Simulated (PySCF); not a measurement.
# CH2ClIO (SMILES OC(Cl)I) at 6 levels

Aim: a comparison of 6 runs (HF/STO-3G, M06-2X/def2-SVP, PBE/def2-SVP, PBE0/def2-SVP, MP2/STO-3G, MP2/def2-TZVP) of CH2ClIO. The job is set up through a Python script.

Program for the calculation: PySCF 2.14.0.

## (1) The system as given

The species is CH2ClIO (6 atoms), meant as a singlet with charge 0. As SMILES, `OC(Cl)I`. The shape is that of a PBE0-D4/def2-TZVP optimisation. This is one conformer, not always the lowest.

Bond lengths: O1–C2 1.350 Å, C2–Cl3 1.780 Å, C2–I4 2.183 Å, O1–H5 0.965 Å, C2–H6 1.085 Å. Angles: O1–C2–Cl3 113.0°, O1–C2–I4 112.5°, Cl3–C2–I4 109.3°, O1–C2–H6 109.0°, Cl3–C2–H6 107.7°, I4–C2–H6 105.0°, C2–O1–H5 109.9°.

## (2) Energy and forces at HF/STO-3G (run 1)

Contents of input.py:

```python
import pyscf.grad
from pyscf import gto, scf

mol = gto.M(
    atom='''
O        0.219600       1.061200      -0.479400
C       -0.286200      -0.023000       0.145400
Cl       0.505100      -0.358200       1.704200
I       -0.215000      -1.815300      -1.099400
H        1.158900       0.929600      -0.656300
H       -1.340500       0.141700       0.339400
''',
    verbose=3,
    max_memory=1860,
    basis='sto-3g',
)

mf = scf.RHF(mol)
mf.conv_tol = 1e-10
mf.kernel()
if not mf.converged:
    mf = mf.newton().run(mf.mo_coeff, mf.mo_occ)

e_final = mf.e_tot
print(f'total energy: {e_final:.8f} hartree')
grad = mf.Gradients().kernel()
dip = mf.dip_moment()
pop, q = mf.mulliken_pop()
```

Command:

```sh
$ OMP_NUM_THREADS=1 python input.py
```

Log:

```text
converged SCF energy = -7417.65960118865
total energy: -7417.65960119 hartree
[... 9 lines left out ...]
Dipole moment(X, Y, Z, Debye):  0.08052,  0.84411, -0.89334
[... 55 lines left out ...]
charge of    5H =      0.12441
```

Run time: 2.7 s. Hardware: 1 thread of Arm Neoverse V2, shared host; peak memory 0.12 GiB.

## (3) Energy and forces at M06-2X/def2-SVP (core potential) (run 2)

Contents of calc.py:

```python
# OC(Cl)I
from pyscf import gto, dft

system = gto.M(
    atom=[
    ('O', (0.219600, 1.061200, -0.479400)),
    ('C', (-0.286200, -0.023000, 0.145400)),
    ('Cl', (0.505100, -0.358200, 1.704200)),
    ('I', (-0.215000, -1.815300, -1.099400)),
    ('H', (1.158900, 0.929600, -0.656300)),
    ('H', (-1.340500, 0.141700, 0.339400)),
],
    spin=0,
    verbose=4,
    basis='def2-svp',
    max_memory=1860,
    ecp={'I': 'def2-svp'},
)

myscf = dft.RKS(system, xc='m06-2x')
myscf.conv_tol = 1e-10
myscf.grids.level = 5
myscf.kernel()
if not myscf.converged:
    myscf = myscf.newton().run(myscf.mo_coeff, myscf.mo_occ)

energy = myscf.e_tot
print('Final energy', energy)
grad = myscf.nuc_grad_method().kernel()
myscf.analyze()
```

Command:

```sh
$ OMP_NUM_THREADS=1 python calc.py
```

Log:

```text
PySCF version 2.14.0

[... 108 lines left out ...]
MO #2   energy= -19.6885659523886  occ= 2
[... 15 lines left out ...]
MO #18  energy= -0.96213774376151  occ= 2
[... 15 lines left out ...]
MO #34  energy= 0.207445471510361  occ= 0
[... 15 lines left out ...]
MO #50  energy= 0.783129049553524  occ= 0
[... 15 lines left out ...]
MO #66  energy= 1.72115809072667   occ= 0
[... 15 lines left out ...]
MO #82  energy= 55.7918219815442   occ= 0
[... 91 lines left out ...]
Dipole moment(X, Y, Z, Debye):  0.40696,  0.61578, -0.24437
```

It took 44 s on 1 thread of Arm Neoverse V2, shared host; peak memory 0.8 GiB.

Run 3 isn't shown in full; the table further down has it.

## (4) Energy and gradient at PBE0/def2-SVP (core potential) (run 4)

Contents of run.py:

```python
import pyscf.grad
from pyscf import gto, dft

mol = gto.Mole()
mol.atom = [
    ('O', (0.219600, 1.061200, -0.479400)),
    ('C', (-0.286200, -0.023000, 0.145400)),
    ('Cl', (0.505100, -0.358200, 1.704200)),
    ('I', (-0.215000, -1.815300, -1.099400)),
    ('H', (1.158900, 0.929600, -0.656300)),
    ('H', (-1.340500, 0.141700, 0.339400)),
]
mol.ecp = {'I': 'def2-svp'}
mol.verbose = 4
mol.basis = 'def2-svp'
mol.max_memory = 1860
mol.charge = 0
mol.build()

myscf = dft.RKS(mol)
myscf.xc = 'pbe0'
myscf.conv_tol = 1e-10
myscf.grids.level = 5
myscf.kernel()
if not myscf.converged:
    myscf = myscf.newton().run(myscf.mo_coeff, myscf.mo_occ)

etot = myscf.e_tot
print(f'total energy: {etot:.8f} hartree')
grad = myscf.Gradients().kernel()
myscf.analyze()
```

Command:

```sh
$ OMP_NUM_THREADS=1 python run.py
```

Log:

```text
PySCF version 2.14.0

[... 104 lines left out ...]
MO #2   energy= -19.2702378380108  occ= 2
[... 15 lines left out ...]
MO #18  energy= -0.888486033419731 occ= 2
[... 15 lines left out ...]
MO #34  energy= 0.17237336393984   occ= 0
[... 15 lines left out ...]
MO #50  energy= 0.737680223579289  occ= 0
[... 15 lines left out ...]
MO #66  energy= 1.68849126733993   occ= 0
[... 15 lines left out ...]
MO #82  energy= 55.8646645378777   occ= 0
[... 91 lines left out ...]
Dipole moment(X, Y, Z, Debye):  0.42977,  0.67583, -0.25903
```

It took 25 s on 1 thread of Arm Neoverse V2, shared host; peak memory 0.8 GiB.

Run 5 isn't shown in full; the table further down has it.

## (5) Energy and gradient at MP2/def2-TZVP (core potential) (run 6)

Contents of calc.py:

```python
from pyscf import gto, scf, mp

mol = gto.M(
    atom=[
    ('O', (0.219600, 1.061200, -0.479400)),
    ('C', (-0.286200, -0.023000, 0.145400)),
    ('Cl', (0.505100, -0.358200, 1.704200)),
    ('I', (-0.215000, -1.815300, -1.099400)),
    ('H', (1.158900, 0.929600, -0.656300)),
    ('H', (-1.340500, 0.141700, 0.339400)),
],
    ecp={'I': 'def2-svp'},
    verbose=4,
    max_memory=1860,
    basis='def2-tzvp',
)

calc0 = scf.RHF(mol)
calc0.conv_tol = 1e-10
calc0.kernel()
if not calc0.converged:
    calc0 = calc0.newton().run(calc0.mo_coeff, calc0.mo_occ)

pt = mp.MP2(calc0, frozen=11).run()
e_final = pt.e_tot
print(f'total energy: {e_final:.8f} hartree')
grad = pt.nuc_grad_method().kernel()
calc0.analyze()
```

Command:

```sh
$ OMP_NUM_THREADS=1 python calc.py
```

Log:

```text
PySCF version 2.14.0

[... 112 lines left out ...]
MO #17  energy= -1.44876197865666  occ= 2
[... 28 lines left out ...]
MO #46  energy= 0.500842554865658  occ= 0
[... 28 lines left out ...]
MO #75  energy= 1.43342463939937   occ= 0
[... 28 lines left out ...]
MO #104 energy= 2.53076891304697   occ= 0
[... 28 lines left out ...]
MO #133 energy= 3.97554749078296   occ= 0
[... 29 lines left out ...]
WARN: Weak orthogonality for localized orbitals 1.227521663052014e-09
[... 171 lines left out ...]
Dipole moment(X, Y, Z, Debye):  0.33823,  0.54685, -0.29433
```

Wall time 86 s (1 thread of Arm Neoverse V2, shared host); peak memory 2 GiB.

## (6) Overview of the runs

| run | level | core potential | integration grid | energy (Eh) | dipole moment (D) of the reference | HOMO energy (eV) | LUMO energy (eV) | wall time |
| --- | --- | --- | --- | --- | --- | --- | --- | --- |
| 1 | HF/STO-3G | – | – | -7417.659601 | 1.23 | -7.98 | 6.21 | 2.7 s |
| 2 | M06-2X/def2-SVP (core potential) | def2-svp | 5 | -872.048933 | 0.78 | -8.65 | -0.61 | 44 s |
| 3 | PBE/def2-SVP (core potential) | def2-svp | 5 | -871.861926 | 0.97 | -6.17 | -2.25 | 25 s |
| 4 | PBE0/def2-SVP (core potential) | def2-svp | 5 | -871.925819 | 0.84 | -7.45 | -1.44 | 25 s |
| 5 | MP2/STO-3G | – | – | -7417.769441 | 1.23 | -7.98 | 6.21 | 3.9 s |
| 6 | MP2/def2-TZVP (core potential) | def2-svp | – | -871.185947 | 0.71 | -10.20 | 1.83 | 86 s |

## (7) Summary of results

| quantity | value |
| --- | --- |
| run 6: total energy | -871.18595 Eh |
| run 6: dipole moment (Hartree–Fock density) | 0.71 D |
| run 6: HOMO energy (Hartree–Fock orbitals) | -10.20 eV |
| run 6: LUMO energy (Hartree–Fock orbitals) | 1.83 eV |
| run 6: HOMO–LUMO gap (Hartree–Fock orbitals) | 12.03 eV |
| run 6: correlation energy (11 core orbitals frozen) | -1089.6 mEh |
| run 6: largest force on an atom | 0.511 eV/Å |

**Reading.** Over runs 1, 2, 3, 4 the dipole moment (its size) runs from 0.78 D (M06-2X/def2-SVP) to 1.23 D (HF/STO-3G). The two ends differ in method and basis and core potential. Over runs 1, 2, 3, 4 the HOMO–LUMO gap runs from 3.92 eV (PBE/def2-SVP) to 14.19 eV (HF/STO-3G). Totals of different functionals can't be ranked against each other. Some runs of one species differ in core potentials or relativity; totals across that change don't compare. In runs 1, 5 the basis is minimal, so the values are rough. In runs 1, 5 relativity is left out where basis or elements ask for it. All runs together took 3.1 min, the longest 86 s.
